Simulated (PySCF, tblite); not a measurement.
**C3H8Al2Cl2O: geometry, infrared bands and NMR shifts**

Aim: predict the infrared bands and NMR shifts of C3H8Al2Cl2O (`C=CC[O][AlH-]1[Cl+][AlH2-][Cl+]1`).

Programs: tblite 0.8.0 and PySCF 2.14.0, with density-fitted response routines of our own. Each step states its level of theory. These are calculated values for one molecule in the gas phase, unless marked as measured. Atoms are numbered from 0 throughout.

## (1) The molecule as given

16 atoms, charge 0, multiplicity 1; geometry from: force field or distance geometry start.

Bonds of the start (Å): C0–C1 1.34, C1–C2 1.52, C2–O3 1.41, O3–Al4 1.85, Al4–Cl5 2.20, Cl5–Al6 2.20, Al6–Cl7 2.20, Cl7–Al4 2.18, C0–H8 1.10, C0–H9 1.10, C1–H10 1.09, C2–H11 1.10, C2–H12 1.10, Al4–H13 1.60, Al6–H14 1.60, Al6–H15 1.59.

## (2) Relaxing the molecule with GFN2-xTB

The job: settings as JSON, then the geometry in Å.

```
{"job": {"kind": "relax", "xc": "GFN2-xTB", "basis": "xTB"}, "charge": 0, "multiplicity": 1}
C     -3.149600     0.525000     0.328300
C     -2.627200    -0.499200    -0.357200
C     -1.149700    -0.475000    -0.697700
O     -0.669200     0.752200    -0.196100
Al     1.129300     0.750700    -0.630700
Cl     2.112900    -0.890200     0.448500
Al     3.605700     0.557100     1.158600
Cl     2.354700     2.215500     0.421300
H     -2.475300     1.351100     0.592100
H     -4.214400     0.548600     0.611500
H     -3.256000    -1.349400    -0.632000
H     -0.692300    -1.341900    -0.194500
H     -1.009900    -0.550400    -1.785000
H      1.302400     0.653900    -2.216000
H      3.752000     0.677100     2.748900
H      4.979100     0.351300     0.388500
```

Run with:

```sh
OMP_NUM_THREADS=1 python probes_run.py task.json out
```

One launch serves the whole session: the jobs run in the order shown.

The log of the run:

```text
step      E/eV     max force
  0    -707.47538    3.526
  1    -707.79320    2.313
  2    -707.88995    2.709
  3    -707.99931    0.524
  4    -708.02259    0.421
  5    -708.07423    0.533
  6    -708.09067    0.421
  7    -708.12752    0.595
  8    -708.14570    0.602
  9    -708.17307    0.404
 10    -708.19371    0.358
 11    -708.21409    0.340
 12    -708.22788    0.337
 13    -708.23918    0.314
 14    -708.25346    0.271
 15    -708.26897    0.258
 16    -708.27892    0.201
 17    -708.28558    0.186
 18    -708.29229    0.228
 19    -708.30138    0.279
 20    -708.31351    0.278
 21    -708.32734    0.257
 22    -708.34176    0.269
 23    -708.35619    0.254
 24    -708.37102    0.310
 25    -708.38456    0.293
 26    -708.39555    0.241
 27    -708.40613    0.293
 28    -708.41964    0.307
 29    -708.43628    0.303
 30    -708.45184    0.289
 31    -708.46297    0.252
 32    -708.47084    0.220
 33    -708.47901    0.332
 34    -708.48924    0.362
 35    -708.50157    0.302
 36    -708.51544    0.220
 37    -708.52323    0.228
 38    -708.53771    0.298
 39    -708.55073    0.338
 40    -708.56703    0.458
 41    -708.58538    0.536
 42    -708.60594    0.471
 43    -708.62495    0.308
 44    -708.63424    0.418
 45    -708.65524    0.420
 46    -708.66957    0.340
 47    -708.69504    0.331
 48    -708.70433    0.296
 49    -708.71711    0.277
 50    -708.72436    0.274
 51    -708.73044    0.215
 52    -708.73547    0.162
 53    -708.73968    0.141
 54    -708.74249    0.132
 55    -708.74517    0.127
 56    -708.74843    0.149
 57    -708.75195    0.138
 58    -708.75471    0.163
 59    -708.75690    0.128
 60    -708.75926    0.117
 61    -708.76164    0.107
 62    -708.76354    0.146
 63    -708.76537    0.122
 64    -708.76767    0.110
 65    -708.77075    0.131
 66    -708.77423    0.126
 67    -708.77730    0.143
 68    -708.77946    0.089
 69    -708.78085    0.076
 70    -708.78189    0.069
 71    -708.78263    0.080
 72    -708.78310    0.054
 73    -708.78344    0.040
 74    -708.78375    0.037
 75    -708.78408    0.045
 76    -708.78443    0.053
 77    -708.78479    0.060
 78    -708.78513    0.050
 79    -708.78546    0.037
 80    -708.78585    0.046
 81    -708.78631    0.049
 82    -708.78673    0.046
 83    -708.78702    0.032
 84    -708.78720    0.033
 85    -708.78737    0.037
 86    -708.78760    0.038
 87    -708.78790    0.039
 88    -708.78830    0.051
 89    -708.78874    0.057
 90    -708.78920    0.049
 91    -708.78963    0.046
 92    -708.79005    0.049
 93    -708.79048    0.045
 94    -708.79095    0.056
 95    -708.79145    0.053
 96    -708.79196    0.054
 97    -708.79245    0.061
 98    -708.79287    0.047
 99    -708.79320    0.044
100    -708.79346    0.046
101    -708.79373    0.046
102    -708.79407    0.057
103    -708.79449    0.055
104    -708.79495    0.062
105    -708.79535    0.063
106    -708.79567    0.041
107    -708.79595    0.035
108    -708.79611    0.022
109    -708.79619    0.021
110    -708.79623    0.022
111    -708.79628    0.015
112    -708.79635    0.019
113    -708.79642    0.023
114    -708.79650    0.027
115    -708.79661    0.032
116    -708.79676    0.038
117    -708.79694    0.032
118    -708.79708    0.025
119    -708.79716    0.025
120    -708.79721    0.023
121    -708.79727    0.017
122    -708.79733    0.016
123    -708.79738    0.015
124    -708.79741    0.017
125    -708.79745    0.016
126    -708.79748    0.011
127    -708.79750    0.010
```

The steps of the relaxation: (not every step is listed)

```csv
step,energy from step 0 (eV),largest force (eV/Å)
0,0.0000,3.5263
1,-0.3178,2.3128
2,-0.4146,2.7088
3,-0.5239,0.5238
4,-0.5472,0.4207
5,-0.5988,0.5327
6,-0.6153,0.4213
7,-0.6521,0.5947
8,-0.6703,0.6020
19,-0.8260,0.2790
30,-0.9765,0.2890
41,-1.1100,0.5363
52,-1.2601,0.1625
63,-1.2900,0.1219
74,-1.3084,0.0369
85,-1.3120,0.0367
96,-1.3166,0.0544
107,-1.3206,0.0351
118,-1.3217,0.0247
122,-1.3220,0.0163
123,-1.3220,0.0153
124,-1.3220,0.0172
125,-1.3221,0.0158
126,-1.3221,0.0115
127,-1.3221,0.0100
```

Close pairs (by a distance rule), those that changed most:

```csv
bond,before (Å),after (Å),change (Å)
O3–Al4,1.850,1.637,-0.213
Al4–H13,1.598,1.516,-0.081
Al6–H14,1.602,1.544,-0.058
Al6–H15,1.588,1.543,-0.045
Al4–Cl7,2.180,2.213,+0.033
Al6–Cl7,2.204,2.177,-0.027
C0–H9,1.102,1.076,-0.026
Cl5–Al6,2.197,2.173,-0.024
```

The final coordinates are the input of the step that follows.

## (3) Harmonic vibrations with GFN2-xTB

The job: settings as JSON, then the geometry in Å.

```
{"job": {"kind": "ir", "xc": "GFN2-xTB", "basis": "xTB"}, "charge": 0, "multiplicity": 1}
C     -2.428972     0.873221     0.402996
C     -2.580905    -0.277724    -0.220985
C     -1.479698    -1.067643    -0.867606
O     -0.232929    -0.452805    -0.821008
Al     1.145968     0.429317    -0.812868
Cl     2.913096    -0.718350    -0.114659
Al     3.332751     0.842875     1.337102
Cl     1.469384     1.857057     0.847038
H     -1.460340     1.343935     0.487705
H     -3.257473     1.394112     0.849263
H     -3.551216    -0.747276    -0.308683
H     -1.416648    -2.049648    -0.377530
H     -1.744552    -1.239445    -1.920182
H      1.572780     1.132897    -2.086482
H      3.200947     0.249072     2.755814
H      4.510208     1.706831     0.838673
```

The log of the run:

```text
mode    cm-1     km/mol
  1     -12.6      0.12
  2      48.1      0.05
  3      68.5      0.06
  4      87.6      0.41
  5     108.2      1.74
  6     127.5      1.06
  7     168.1      0.02
  8     216.2      9.19
  9     256.9      0.46
 10     311.6      4.51
 11     333.7     54.20
 12     345.5     21.62
 13     383.5      0.28
 14     385.6     15.39
 15     422.0     37.79
 16     510.2      2.86
 17     527.5      0.25
 18     547.4      3.90
 19     630.1    566.21
 20     635.0    298.07
 21     738.2    173.43
 22     761.0    283.67
 23     889.0     10.57
 24     936.7      0.77
 25     978.3      1.00
 26    1016.3     14.47
 27    1041.5     35.40
 28    1220.0      0.73
 29    1242.4    219.98
 30    1277.0     23.41
 31    1328.9      0.85
 32    1397.6      4.35
 33    1451.2      2.60
 34    1720.1     10.74
 35    1791.3    107.46
 36    1806.4    316.43
 37    1933.2    134.81
 38    2863.4     31.90
 39    2892.4     48.45
 40    3062.6     14.33
 41    3072.2     54.94
 42    3131.4     41.50
```

Which atoms move in the most intense modes:

```csv
cm⁻¹,km/mol,atoms
630,566.2,"H13 37 %, H15 24 %, H14 24 %"
635,298.1,H13 57 %
738,173.4,"C2 34 %, Al4 31 %, H13 10 %"
761,283.7,"H15 44 %, H14 44 %"
1242,220.0,"O3 49 %, C2 31 %"
1791,107.5,"H14 56 %, H15 43 %"
1806,316.4,"H15 54 %, H14 41 %"
1933,134.8,H13 97 %
```

## (4) Shielding tensors: PBE0/pcSseg-1

Settings changed since step 3:

```diff
@@ -1,2 +1,2 @@
-{"job": {"kind": "ir", "xc": "GFN2-xTB", "basis": "xTB"}, "charge": 0, "multiplicity": 1}
+{"job": {"kind": "nmr", "xc": "PBE0", "basis": "pcSseg-1"}, "charge": 0, "multiplicity": 1}
 C     -2.428972     0.873221     0.402996
```

Level: GIAO PBE0/pcSseg-1 NMR shielding, non-relativistic, gas phase.

The log of the run:

```text
coarse grid: 15800 points
cycle   1  E = -1598.7612551125  dE =  9.543e-01  |g| = 7.779e-01  |ddm| = 3.659e+00
cycle   2  E = -1598.5653927047  dE =  1.959e-01  |g| = 1.280e+00  |ddm| = 1.679e+00
cycle   3  E = -1598.8754620083  dE = -3.101e-01  |g| = 1.339e-01  |ddm| = 1.202e+00
cycle   4  E = -1598.8788303291  dE = -3.368e-03  |g| = 4.509e-02  |ddm| = 1.468e-01
cycle   5  E = -1598.8792977928  dE = -4.675e-04  |g| = 1.066e-02  |ddm| = 4.293e-02
cycle   6  E = -1598.8793181574  dE = -2.036e-05  |g| = 5.483e-03  |ddm| = 1.226e-02
cycle   7  E = -1598.8793257285  dE = -7.571e-06  |g| = 9.130e-04  |ddm| = 4.587e-03
final grid: 135080 points
cycle   8  E = -1598.9347158423  dE = -3.283e-05  |g| = 1.041e-02  |ddm| = 2.161e-02
cycle   9  E = -1598.9346973506  dE =  1.849e-05  |g| = 1.445e-02  |ddm| = 1.591e-02
cycle  10  E = -1598.9347351419  dE = -3.779e-05  |g| = 1.766e-03  |ddm| = 1.017e-02
cycle  11  E = -1598.9347357520  dE = -6.102e-07  |g| = 2.947e-04  |ddm| = 1.602e-03
cycle  12  E = -1598.9347357714  dE = -1.938e-08  |g| = 5.778e-05  |ddm| = 2.477e-04
cycle  13  E = -1598.9347357719  dE = -4.611e-10  |g| = 3.509e-05  |ddm| = 7.082e-05
cycle  14  E = -1598.9347357722  dE = -3.088e-10  |g| = 7.233e-06  |ddm| = 3.080e-05
converged SCF energy = -1598.9347357722

GIAO shielding tensors (ppm)
atom      isotropic    diamagn.    paramagn.     s11        s22        s33       span
  0 C       70.710     255.952    -185.242    -43.328     76.666    178.790    222.117
  1 C       39.872     259.199    -219.326    -80.550     50.622    149.545    230.094
  2 C      116.076     238.748    -122.672     93.947    101.879    152.402     58.455
  3 O      290.073     403.054    -112.981    255.728    300.118    314.373     58.645
  4 Al     484.944     796.444    -311.500    436.639    462.613    555.580    118.941
  5 Cl     898.175    1151.517    -253.342    808.609    875.287   1010.630    202.021
  6 Al     417.322     795.370    -378.048    364.342    381.771    505.854    141.512
  7 Cl     894.435    1152.764    -258.329    800.960    877.280   1005.064    204.104
  8 H       26.127      34.661      -8.533     23.036     26.735     28.611      5.575
  9 H       26.120      28.370      -2.250     24.556     25.023     28.780      4.224
 10 H       25.471      28.544      -3.073     24.310     25.063     27.040      2.730
 11 H       26.663      28.901      -2.237     21.242     26.011     32.738     11.496
 12 H       26.635      27.532      -0.897     21.118     25.791     32.996     11.878
 13 H       27.692      29.605      -1.913     23.781     25.171     34.125     10.344
 14 H       27.197      29.016      -1.819     23.943     24.251     33.396      9.453
 15 H       27.186      27.905      -0.720     23.942     24.299     33.315      9.373
```

Run time: 32 s. Hardware: 1 thread of Arm Neoverse V2, shared host; peak memory 0.92 GiB.

Shifts follow as δ = σ(reference) − σ, with reference shieldings (ppm) from runs at the same level and on the same kind of geometry: ¹H TMS 31.72, ¹³C TMS 186.9, ¹⁷O H2O 336.1, ²⁷Al AlH4- 490.0, ³⁵Cl HCl 950. The references are single molecules in the gas phase, so shifts against H2O, NH3 or PH3 are not on the usual liquid scales. Shifts against hydride references such as AlH4− lie on their own scale. Atoms listed in one row are averaged.

```csv
atoms,environment,σ (ppm),δ (ppm)
C1,alkene CH,39.9,147.1
C0,terminal =CH2 carbon,70.7,116.2
C2,allylic sp3 CH2 bonded to O,116.1,70.8
H10,hydrogen on an alkene CH,25.47,6.25
H9,hydrogen on a terminal =CH2 carbon,26.12,5.60
H8,hydrogen on a terminal =CH2 carbon,26.13,5.59
"H11, H12",hydrogen on an allylic sp3 CH2 bonded to O,26.65,5.07
H15,"hydrogen on an aluminium bonded to 2 Cl, in a 4-membered ring",27.19,4.53
H14,"hydrogen on an aluminium bonded to 2 Cl, in a 4-membered ring",27.20,4.52
H13,"hydrogen on an aluminium bonded to 2 Cl, O, in a 4-membered ring",27.69,4.02
O3,"oxygen bonded to C, Al",290.1,46.0
Al6,"aluminium bonded to 2 Cl, 2 H, in a 4-membered ring",417.3,72.6
Al4,"aluminium bonded to 2 Cl, O, H, in a 4-membered ring",484.9,5.0
"Cl5, Cl7","chlorine bonded to 2 Al, in a 4-membered ring",896,53
```

The run also stored atomic charges by several schemes (e):

```csv
atoms,Mulliken,IAO,Hirshfeld,ESP fit
C0,-0.16,-0.32,-0.11,-0.67
C1,-0.31,-0.15,-0.05,0.08
C2,0.22,-0.03,0.02,-0.21
O3,-0.76,-0.66,-0.29,-0.22
Al4,0.98,0.92,0.42,0.54
"Cl5, Cl7",-0.32,-0.23,-0.01,-0.19
Al6,0.71,0.65,0.35,0.75
```

Mayer bond orders: C0–C1 1.99, C1–C2 1.02, C2–O3 0.89, O3–Al4 0.95, Al4–Cl5 0.52, Cl5–Al6 0.57, Al6–Cl7 0.55, Cl7–Al4 0.52.

## (5) Summary of results

```
                                 quantity                                         value
strongest single infrared mode (GFN2-xTB)                          630 cm⁻¹, 566 km/mol
             zero-point energy (GFN2-xTB)                                 61.0 kcal/mol
   ¹³C shifts against TMS (PBE0/pcSseg-1)                        147.1, 116.2, 70.8 ppm
    ¹H shifts against TMS (PBE0/pcSseg-1)  6.25, 5.60, 5.59, 5.07, 4.53, 4.52, 4.02 ppm
   ¹⁷O shifts against H2O (PBE0/pcSseg-1)                                      46.0 ppm
²⁷Al shifts against AlH4- (PBE0/pcSseg-1)                                 72.6, 5.0 ppm
  ³⁵Cl shifts against HCl (PBE0/pcSseg-1)                                        53 ppm
```

Relaxing lowered the energy by 1.322 eV in 127 steps; the bonded pair that moved most is O3–Al4, from 1.850 to 1.637 Å. The lowest mode is slightly imaginary (13i cm⁻¹), a soft motion within the noise of the Hessian, so the minimum is not strictly shown. The strongest single mode, at 630 cm⁻¹, has its largest shares on H13, H15 and H14 (the list is cut at 3 atoms). GFN2-xTB is a fitted tight-binding method: band positions and strengths are rough. Its intensities can rank the bands wrongly. The most deshielded carbon is C1 (alkene CH), at 147.1 ppm: as expected for a trigonal carbon in a double bond. The most deshielded hydrogen is H10 (hydrogen on an alkene CH), at 6.25 ppm: olefinic region.
